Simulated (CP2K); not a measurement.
**CH5NOZn (SMILES [NH2][Zn][CH2]O): GFN0-xTB**

What is the energy difference between two shapes of CH5NOZn at GFN0-xTB? 

The calculation is run with CP2K 2026.2.

2 further runs of the same task are left out: 2 that didn't finish.

**1. The structure to begin with**

CH5NOZn: 9 atoms, total charge 0, spin state singlet. As SMILES, `[NH2][Zn][CH2]O`. Geometry: a GFN2-xTB relaxation, a rough one for these elements and not checked as a minimum. This is one conformer, not always the lowest.

Bond lengths: N1–Zn2 1.853 Å, Zn2–C3 2.003 Å, C3–O4 1.437 Å, N1–H5 1.012 Å, N1–H6 1.010 Å, C3–H7 1.092 Å, C3–H8 1.093 Å, O4–H9 0.966 Å. Some angles: N1–Zn2–C3 143.7°, Zn2–C3–O4 86.5°, Zn2–N1–H5 114.6°, Zn2–N1–H6 121.9°, Zn2–C3–H7 120.9°, Zn2–C3–H8 117.7°, O4–C3–H7 110.0°, O4–C3–H8 110.3°, C3–O4–H9 110.1°, H5–N1–H6 106.3°.

**2. Energy and gradient at GFN0-xTB**

Contents of qs.inp:

```
&FORCE_EVAL
    METHOD Quickstep
    &DFT
        CHARGE 0
        MULTIPLICITY 1
        &QS
            METHOD XTB
            EPS_DEFAULT 1.0E-10
            &XTB
                GFN_TYPE 0
                CHECK_ATOMIC_CHARGES F
            &END XTB
        &END QS
        &POISSON
            PERIODIC NONE
            POISSON_SOLVER ANALYTIC
        &END POISSON
        &SCF
            SCF_GUESS ATOMIC
            EPS_SCF 1.0E-06
            MAX_SCF 150
            ADDED_MOS 2
            &DIAGONALIZATION
                ALGORITHM STANDARD
            &END DIAGONALIZATION
            &MIXING
                METHOD DIRECT_P_MIXING
                ALPHA 0.4
            &END MIXING
            &SMEAR ON
                METHOD FERMI_DIRAC
                ELECTRONIC_TEMPERATURE [K] 300
            &END SMEAR
        &END SCF
        &PRINT
            &MOMENTS
                PERIODIC F
                REFERENCE COM
                MAX_MOMENT 1
            &END MOMENTS
            &MO ON
                ENERGIES T
                OCCUPATION_NUMBERS T
                NDIGITS 6
                &EACH
                    QS_SCF 0
                &END EACH
                ADD_LAST NUMERIC
            &END MO
            &HIRSHFELD OFF
            &END HIRSHFELD
        &END PRINT
    &END DFT
    &SUBSYS
        &CELL
            ABC [angstrom] 15.3 17.2 14
            PERIODIC NONE
        &END CELL
        &COORD
            N     -0.988780     2.009460     0.233720
            Zn     0.422790     0.813830     0.340500
            C      0.904790    -1.127700     0.249240
            O     -0.186520    -1.265210    -0.675040
            H     -1.511030     1.968720    -0.632370
            H     -0.875130     2.990030     0.449650
            H      1.835140    -1.453980    -0.220690
            H      0.727510    -1.737950     1.138270
            H     -0.328760    -2.197210    -0.883290
        &END COORD
        &TOPOLOGY
            &CENTER_COORDINATES
            &END CENTER_COORDINATES
        &END TOPOLOGY
    &END SUBSYS
    &PRINT
        &FORCES ON
        &END FORCES
    &END PRINT
&END FORCE_EVAL

&GLOBAL
    PROJECT qs
    RUN_TYPE ENERGY_FORCE
    PRINT_LEVEL MEDIUM
&END GLOBAL
```

Started as:

```sh
OMP_NUM_THREADS=1 cp2k.psmp qs.inp > qs.out
```

The log of the run:

```text
CP2K| version string:                                       CP2K version 2026.2
[...]
 GLOBAL| Method name                                                        CP2K
[...]
 GLOBAL| Run type                                                   ENERGY_FORCE
[...]
                             - Atoms:                                          9
[...]
                             - Spherical basis functions:                     26
[...]
 Number of electrons:                                                         22
[...]
  Fermi energy:                                                -0.30107273962735
[...]
 TB_DIPOLE| Moment [Debye]          3.24154412      -0.23940135       0.12068552
 TB_DIPOLE| Derivative [a.u.]       0.00000000       0.00000000       0.00000000
[...]
 ENERGY| Total FORCE_EVAL ( QS ) energy [hartree]            -11.851796013265380
 FORCES| Atomic forces [hartree/bohr]
 FORCES|   Atom     x               y               z               |f|
 FORCES|      1 -1.63138704E-03 -3.10271611E-04  3.07774979E-03   3.49717542E-03
 FORCES|      2  1.60552040E-02  1.21827652E-02  1.42960047E-02   2.47096154E-02
 FORCES|      3  7.26105356E-03  2.01157733E-02  8.86695520E-03   2.31514607E-02
 FORCES|      4 -2.13823533E-02 -2.67514341E-02 -2.34637785E-02   4.15137707E-02
 FORCES|      5 -5.27161523E-03 -9.09995706E-04 -7.15857794E-03   8.93662451E-03
 FORCES|      6  6.19133394E-05  8.24916155E-03  2.83882656E-03   8.72418682E-03
 FORCES|      7  2.29692722E-03 -5.42287400E-03  5.81846347E-04   5.91793733E-03
 FORCES|      8  1.96795867E-03 -4.65329907E-03  1.29887403E-03   5.21662030E-03
 FORCES|      9  6.42298777E-04 -2.49982563E-03 -3.37900217E-04   2.60304676E-03
 FORCES| Sum    -1.33356867E-17  2.53703308E-16 -2.14943081E-16
 FORCES| Total atomic force                                       3.32781816E-16
[...]
```

Run time: 0.26 s. Hardware: 1 thread of Arm Neoverse V1, shared host.

**3. The distorted shape at the same level**

Contents of run.inp:

```
&GLOBAL
  PROJECT run
  RUN_TYPE ENERGY_FORCE
  PRINT_LEVEL MEDIUM
&END GLOBAL

&FORCE_EVAL
  METHOD QUICKSTEP
  &DFT
    # Quickstep
    &QS
      METHOD XTB
      EPS_DEFAULT 1.0E-10
      &XTB
        GFN_TYPE 0
        CHECK_ATOMIC_CHARGES F
      &END XTB
    &END QS
    # cluster boundary conditions
    &POISSON
      PERIODIC NONE
      POISSON_SOLVER ANALYTIC
    &END POISSON
    &SCF
      SCF_GUESS ATOMIC
      EPS_SCF 1.0E-06
      MAX_SCF 150
      ADDED_MOS 2
      &DIAGONALIZATION
        ALGORITHM STANDARD
      &END DIAGONALIZATION
      &MIXING
        METHOD DIRECT_P_MIXING
        ALPHA 0.4
      &END MIXING
      &SMEAR ON
        METHOD FERMI_DIRAC
        ELECTRONIC_TEMPERATURE [K] 300
      &END SMEAR
    &END SCF
    &PRINT
      &MOMENTS
        PERIODIC F
        REFERENCE COM
        MAX_MOMENT 1
      &END MOMENTS
      &MO ON
        ENERGIES T
        OCCUPATION_NUMBERS T
        NDIGITS 6
        &EACH
          QS_SCF 0
        &END EACH
        ADD_LAST NUMERIC
      &END MO
      &HIRSHFELD OFF
      &END HIRSHFELD
    &END PRINT
  &END DFT
  &SUBSYS
    &CELL
      ABC 15.2 17.2 13.8
      PERIODIC NONE
    &END CELL
    &COORD
      N     -1.044114     1.916274     0.287385
      Zn     0.455090     0.785800     0.205495
      C      1.091854    -1.209355     0.194633
      O     -0.250289    -1.190862    -0.729922
      H     -1.493634     1.822098    -0.561527
      H     -0.756840     2.979256     0.518684
      H      1.740431    -1.426318    -0.128682
      H      0.731752    -1.706578     1.064703
      H     -0.259985    -2.198631    -0.758598
    &END COORD
    &TOPOLOGY
      &CENTER_COORDINATES
      &END CENTER_COORDINATES
    &END TOPOLOGY
  &END SUBSYS
  &PRINT
    &FORCES ON
    &END FORCES
  &END PRINT
&END FORCE_EVAL
```

Started as:

```sh
OMP_NUM_THREADS=1 cp2k.psmp run.inp > run.out
```

The log of the run:

```text
CP2K| version string:                                       CP2K version 2026.2
[...]
 GLOBAL| Method name                                                        CP2K
[...]
 GLOBAL| Run type                                                   ENERGY_FORCE
[...]
                             - Atoms:                                          9
[...]
                             - Spherical basis functions:                     26
[...]
 Number of electrons:                                                         22
[...]
  Fermi energy:                                                -0.31012851150065
[...]
 TB_DIPOLE| Moment [Debye]          3.97996881      -0.34284186      -0.41273779
 TB_DIPOLE| Derivative [a.u.]       0.00000000       0.00000000       0.00000000
[...]
 ENERGY| Total FORCE_EVAL ( QS ) energy [hartree]            -11.653908326765361
 FORCES| Atomic forces [hartree/bohr]
 FORCES|   Atom     x               y               z               |f|
 FORCES|      1  3.78150829E-02  4.99011998E-02  6.08373042E-02   8.72999876E-02
 FORCES|      2  1.50323132E-02 -7.06489752E-03  9.15834393E-03   1.89673003E-02
 FORCES|      3 -6.92687368E-01  2.75698926E-01  2.88145421E-01   7.99283098E-01
 FORCES|      4  5.95531574E-02 -6.08714164E-02  2.79997868E-02   8.96431590E-02
 FORCES|      5 -2.51259262E-02  4.94811442E-03 -4.49089031E-02   5.16972493E-02
 FORCES|      6 -1.85902490E-02 -4.91907851E-02 -1.73159724E-02   5.53640099E-02
 FORCES|      7  6.41099974E-01 -2.29801654E-01 -3.30862439E-01   7.57157797E-01
 FORCES|      8 -8.92296298E-04 -1.40498299E-02  1.83452207E-02   2.31244683E-02
 FORCES|      9 -1.62046877E-02  3.04303430E-02 -1.13987620E-02   3.63115609E-02
 FORCES| Sum     3.26128013E-16  1.73472348E-16 -7.28583860E-17
 FORCES| Total atomic force                                       3.76510931E-16
[...]
```

Wall time 0.26 s (1 thread of Arm Neoverse V1, shared host).

**4. Outcome**

At GFN0-xTB:

| quantity | value |
| --- | --- |
| first shape: total energy | -11.85180 Eh |
| first shape: dipole moment (from atomic charges alone) | 3.25 D |
| first shape: HOMO energy | -11.11 eV |
| first shape: LUMO energy | -7.30 eV |
| first shape: HOMO–LUMO gap | 3.82 eV |
| first shape: dispersion energy | -3.90 kJ/mol |
| first shape: largest force on an atom | 2.135 eV/Å |
| distorted shape: total energy | -11.65391 Eh |
| distorted shape: dipole moment (from atomic charges alone) | 4.02 D |
| distorted shape: HOMO energy | -11.03 eV |
| distorted shape: LUMO energy | -7.54 eV |
| distorted shape: HOMO–LUMO gap | 3.48 eV |
| distorted shape: dispersion energy | -3.84 kJ/mol |
| distorted shape: largest force on an atom | 41.101 eV/Å |
| energy change with the atoms displaced | 5.385 eV |

What this shows: With the atoms displaced the energy rises by 5.38 eV (520 kJ/mol). The first shape isn't relaxed at this level, so the change isn't measured from a minimum. The largest force (first shape) is 2.13 eV/Å: the shape isn't a stationary point for this species at this level. The dipole (first shape) comes from point charges on the atoms alone, without atomic dipoles, so it is partial. The dipole (distorted shape) comes from point charges on the atoms alone, without atomic dipoles, so it is partial.
